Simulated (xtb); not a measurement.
**C3H10GeO (Ge(OH)Me3) at GFN2-xTB**

What is the vertical ionisation energy of C3H10GeO (Ge(OH)Me3) at GFN2-xTB? 

The calculation is run with xtb 6.7.1.

14 further runs of the same task are left out: 14 set aside as unsound or not needed.

### 1 Starting point

C3H10GeO: 15 atoms, total charge 0, spin state singlet. As SMILES, `[CH3][Ge]([CH3])([CH3])[OH]`. The shape comes from GFN2-xTB, which is rough for such elements, and wasn't checked as a minimum. This is one conformer, not always the lowest.

Bond lengths: Ge1–O2 1.770 Å, Ge1–C4 1.996 Å, Ge1–C8 1.979 Å, Ge1–C12 1.996 Å, O2–H3 0.954 Å, C4–H5 1.084 Å, C4–H6 1.087 Å, C4–H7 1.086 Å, C8–H9 1.086 Å, C8–H10 1.086 Å, C8–H11 1.085 Å, C12–H13 1.086 Å, C12–H14 1.087 Å, C12–H15 1.084 Å. Some angles: O2–Ge1–C4 108.0°, O2–Ge1–C8 102.1°, O2–Ge1–C12 108.0°, C4–Ge1–C8 113.5°, C4–Ge1–C12 111.3°, C8–Ge1–C12 113.2°, Ge1–O2–H3 116.8°, Ge1–C4–H5 110.7°, Ge1–C4–H6 111.0°, Ge1–C4–H7 110.2°.

### 2 Energy and forces at GFN2-xTB

.CHRG reads:

```
0
```

.UHF reads:

```
0
```

mol.coord reads:

```
$coord
     -0.047602201079      0.084848702996      0.443764385846  ge
     -0.108092334329      0.238388950622      3.783609646726  o
      0.737711284531     -1.082094973483      4.672423432182  h
      3.558864518724      0.039646454095     -0.657227848884  c
      3.694792518868      0.202654229605     -2.695580933211  h
      4.478291867399     -1.708066752265     -0.093257984250  h
      4.578428454743      1.607835678615      0.186931708248  h
     -1.857846444903      3.211910802243     -0.517444807445  c
     -2.108934355082      3.330925753572     -2.550714528497  h
     -0.807971301845      4.858863811638      0.109887574147  h
     -3.704203354969      3.251765126211      0.375186224783  h
     -1.843012094825     -3.058446143662     -0.613764148017  c
     -3.710911882711     -3.126835332112      0.233324484608  h
     -0.805722527757     -4.730872661217     -0.026134912304  h
     -2.053792146766     -3.120504749595     -2.651002293931  h
$end
```

Run with:

```console
$ xtb mol.coord --gfn 2 --grad --json | tee xtb.out
```

Output:

```text
* xtb version 6.7.1
   ID    Z sym.   atoms
    1   32 ge     1
    2    8 o      2
    3    1 h      3, 5-7, 9-11, 13-15
    4    6 c      4, 8, 12

           -------------------------------------------------
          |                Calculation Setup                |
           -------------------------------------------------

          program call               : xtb mol.coord --gfn 2 --grad --json
          coordinate file            : mol.coord
          omp threads                :                     1

           -------------------------------------------------
          |                 G F N 2 - x T B                 |
           -------------------------------------------------

      * Hamiltonian:
        H0-scaling (s, p, d)           1.850000    2.230000    2.230000
        zeta-weighting                 0.500000
      * Dispersion:
        s8                             2.700000
        a1                             0.520000
        a2                             5.000000
        s9                             5.000000
      * Repulsion:
        kExp                           1.500000    1.000000
        rExp                           1.000000
      * Coulomb:
        alpha                          2.000000
        third order                    shell-resolved
        anisotropic                    true
        a3                             3.000000
        a5                             4.000000
        cn-shift                       1.200000
        cn-exp                         4.000000
        max-rad                        5.000000

          ...................................................
          :                      SETUP                      :
          :.................................................:
          :  # basis functions                  36          :
          :  # atomic orbitals                  35          :
          :  # shells                           21          :
          :  # electrons                        32          :
          :  max. iterations                   250          :
          :  Hamiltonian                  GFN2-xTB          :
          :  restarted?                      false          :
          :  GBSA solvation                  false          :
          :  PC potential                    false          :
          :  electronic temp.          300.0000000     K    :
          :  accuracy                    1.0000000          :
          :  -> integral cutoff          0.2500000E+02      :
          :  -> integral neglect         0.1000000E-07      :
          :  -> SCF convergence          0.1000000E-05 Eh   :
          :  -> wf. convergence          0.1000000E-03 e    :
          :  Broyden damping             0.4000000          :
          :  net charge                          0          :
          :  unpaired electrons                  0          :
          ...................................................

 iter      E             dE          RMSdq      gap      omega  full diag
   1    -17.3512050 -0.173512E+02  0.511E+00    7.76       0.0  T
   2    -17.0455237  0.305681E+00  0.623E+00    8.79       1.0  T
   3    -17.7162526 -0.670729E+00  0.157E+00    7.82       1.0  T
   4    -17.7018583  0.143943E-01  0.882E-01    7.87       1.0  T
   5    -17.7164837 -0.146255E-01  0.334E-01    7.79       1.0  T
   6    -17.7170436 -0.559829E-03  0.140E-01    7.79       1.0  T
   7    -17.7171253 -0.817584E-04  0.282E-02    7.79       1.0  T
   8    -17.7171295 -0.419503E-05  0.175E-02    7.79       1.5  T
   9    -17.7171301 -0.618081E-06  0.315E-03    7.79       8.2  T
  10    -17.7171303 -0.117122E-06  0.912E-04    7.79      28.3  T
  11    -17.7171303 -0.147448E-09  0.391E-04    7.79      66.1  T

   *** convergence criteria satisfied after 11 iterations ***

         #    Occupation            Energy/Eh            Energy/eV
      -------------------------------------------------------------
         1        2.0000           -0.6661675             -18.1273
       ...           ...                  ...                  ...
        10        2.0000           -0.4676495             -12.7254
        11        2.0000           -0.4634974             -12.6124
        12        2.0000           -0.4616560             -12.5623
        13        2.0000           -0.4469057             -12.1609
        14        2.0000           -0.4431692             -12.0592
        15        2.0000           -0.4011404             -10.9156
        16        2.0000           -0.3955050             -10.7622 (HOMO)
        17                         -0.1092076              -2.9717 (LUMO)
        18                         -0.0351365              -0.9561
        19                          0.0017763               0.0483
        20                          0.0047123               0.1282
        21                          0.1528597               4.1595
       ...                                ...                  ...
        35                          1.0676196              29.0514
      -------------------------------------------------------------
                  HL-Gap            0.2862974 Eh            7.7905 eV
             Fermi-level           -0.2523563 Eh           -6.8670 eV

 SCC (total)                   0 d,  0 h,  0 min,  0.010 sec
 SCC setup                      ...        0 min,  0.000 sec (  1.104%)
 Dispersion                     ...        0 min,  0.000 sec (  0.694%)
 classical contributions        ...        0 min,  0.000 sec (  0.302%)
 integral evaluation            ...        0 min,  0.001 sec ( 12.548%)
 iterations                     ...        0 min,  0.005 sec ( 51.253%)
 molecular gradient             ...        0 min,  0.003 sec ( 32.447%)
 printout                       ...        0 min,  0.000 sec (  1.506%)

         :::::::::::::::::::::::::::::::::::::::::::::::::::::
         ::                     SUMMARY                     ::
         :::::::::::::::::::::::::::::::::::::::::::::::::::::
         :: total energy             -17.521060432262 Eh    ::
         :: gradient norm              0.000570322259 Eh/a0 ::
         :: HOMO-LUMO gap              7.790548512170 eV    ::
         ::.................................................::
         :: SCC energy               -17.717090306457 Eh    ::
         :: -> isotropic ES            0.027019802429 Eh    ::
         :: -> anisotropic ES          0.003691385701 Eh    ::
         :: -> anisotropic XC          0.007259605904 Eh    ::
         :: -> dispersion             -0.008058573509 Eh    ::
         :: repulsion energy           0.196029874195 Eh    ::
         :: add. restraining           0.000000000000 Eh    ::
         :: total charge              -0.000000000000 e     ::
         :::::::::::::::::::::::::::::::::::::::::::::::::::::

           -------------------------------------------------
          |                Property Printout                |
           -------------------------------------------------

    * Orbital Energies and Occupations

         #    Occupation            Energy/Eh            Energy/eV
      -------------------------------------------------------------
         1        2.0000           -0.6661675             -18.1273
       ...           ...                  ...                  ...
         4        2.0000           -0.5734603             -15.6046
         5        2.0000           -0.5616322             -15.2828
         6        2.0000           -0.5222648             -14.2115
         7        2.0000           -0.4762239             -12.9587
         8        2.0000           -0.4718798             -12.8405
         9        2.0000           -0.4708001             -12.8111
        10        2.0000           -0.4676495             -12.7254
        11        2.0000           -0.4634974             -12.6124
        12        2.0000           -0.4616560             -12.5623
        13        2.0000           -0.4469057             -12.1609
        14        2.0000           -0.4431692             -12.0592
        15        2.0000           -0.4011404             -10.9156
        16        2.0000           -0.3955050             -10.7622 (HOMO)
        17                         -0.1092076              -2.9717 (LUMO)
        18                         -0.0351365              -0.9561
        19                          0.0017763               0.0483
        20                          0.0047123               0.1282
        21                          0.1528597               4.1595
        22                          0.1691788               4.6036
        23                          0.1749223               4.7599
        24                          0.1886029               5.1321
        25                          0.1935193               5.2659
        26                          0.1953959               5.3170
        27                          0.2111549               5.7458
       ...                                ...                  ...
        35                          1.0676196              29.0514
      -------------------------------------------------------------
                  HL-Gap            0.2862974 Eh            7.7905 eV
             Fermi-level           -0.2523563 Eh           -6.8670 eV

     #   Z          covCN         q      C6AA      α(0)
     1  32 ge       3.432     0.248   171.690    23.781
     2   8 o        1.585    -0.483    22.577     6.412
     3   1 h        0.809     0.298     0.727     1.339
     4   6 c        3.657    -0.159    23.914     7.019
     5   1 h        0.925     0.040     2.447     2.446
     6   1 h        0.925     0.041     2.432     2.439
     7   1 h        0.925     0.047     2.353     2.399
     8   6 c        3.660    -0.151    23.737     6.991
     9   1 h        0.925     0.040     2.453     2.449
    10   1 h        0.925     0.053     2.280     2.361
    11   1 h        0.925     0.055     2.258     2.350
    12   6 c        3.657    -0.159    23.910     7.019
    13   1 h        0.925     0.048     2.348     2.396
    14   1 h        0.925     0.041     2.429     2.437
    15   1 h        0.925     0.040     2.450     2.448

 Mol. C6AA /au·bohr⁶  :       2207.557201
 Mol. C8AA /au·bohr⁸  :      75819.009633
 Mol. α(0) /au        :         74.285642

Wiberg/Mayer (AO) data.
largest (>0.10) Wiberg bond orders for each atom

 ---------------------------------------------------------------------------
     #   Z sym  total        # sym  WBO       # sym  WBO       # sym  WBO
 ---------------------------------------------------------------------------
     1  32 ge   3.870 --     2 o    1.115     8 c    0.868     4 c    0.842
                            12 c    0.841
     2   8 o    2.160 --     1 ge   1.115     3 h    0.886
     3   1 h    0.911 --     2 o    0.886
     4   6 c    3.986 --     5 h    0.977     7 h    0.971     6 h    0.970
                             1 ge   0.842
     5   1 h    0.998 --     4 c    0.977
     6   1 h    0.998 --     4 c    0.970
     7   1 h    0.998 --     4 c    0.971
     8   6 c    3.990 --     9 h    0.974    10 h    0.969    11 h    0.969
                             1 ge   0.868
     9   1 h    0.998 --     8 c    0.974
    10   1 h    0.997 --     8 c    0.969
    11   1 h    0.997 --     8 c    0.969
    12   6 c    3.986 --    15 h    0.977    13 h    0.971    14 h    0.970
                             1 ge   0.841
    13   1 h    0.998 --    12 c    0.971
    14   1 h    0.998 --    12 c    0.970
    15   1 h    0.998 --    12 c    0.977
 ---------------------------------------------------------------------------

Topologies differ in total number of bonds
Writing topology from bond orders to xtbtopo.mol

molecular dipole:
                 x           y           z       tot (Debye)
 q only:        0.195      -0.309      -0.320
   full:        0.290      -0.462      -0.457       1.809
molecular quadrupole (traceless):
                xx          xy          yy          xz          yz          zz
 q only:        0.323      -0.542       0.796       1.798      -2.876      -1.119
  q+dip:        0.751      -0.561       1.213       2.254      -3.616      -1.963
   full:        0.680      -0.684       1.230       2.489      -3.987      -1.910

           -------------------------------------------------
          | TOTAL ENERGY              -17.521060432262 Eh   |
          | GRADIENT NORM               0.000570322259 Eh/α |
          | HOMO-LUMO GAP               7.790548512170 eV   |
           -------------------------------------------------

------------------------------------------------------------------------
------------------------------------------------------------------------
 total:
 * wall-time:     0 d,  0 h,  0 min,  0.021 sec
 *  cpu-time:     0 d,  0 h,  0 min,  0.021 sec
 * ratio c/w:     0.999 speedup
 SCF:
 * wall-time:     0 d,  0 h,  0 min,  0.010 sec
 *  cpu-time:     0 d,  0 h,  0 min,  0.010 sec
 * ratio c/w:     0.999 speedup
```

Standard error:

```text
normal termination of xtb
```

It took 0.046 s on 1 thread of Intel Xeon Platinum 8259CL at 2.50GHz (Skylake/Cascade Lake), shared host.

(Part 1 of 2 ends here.)
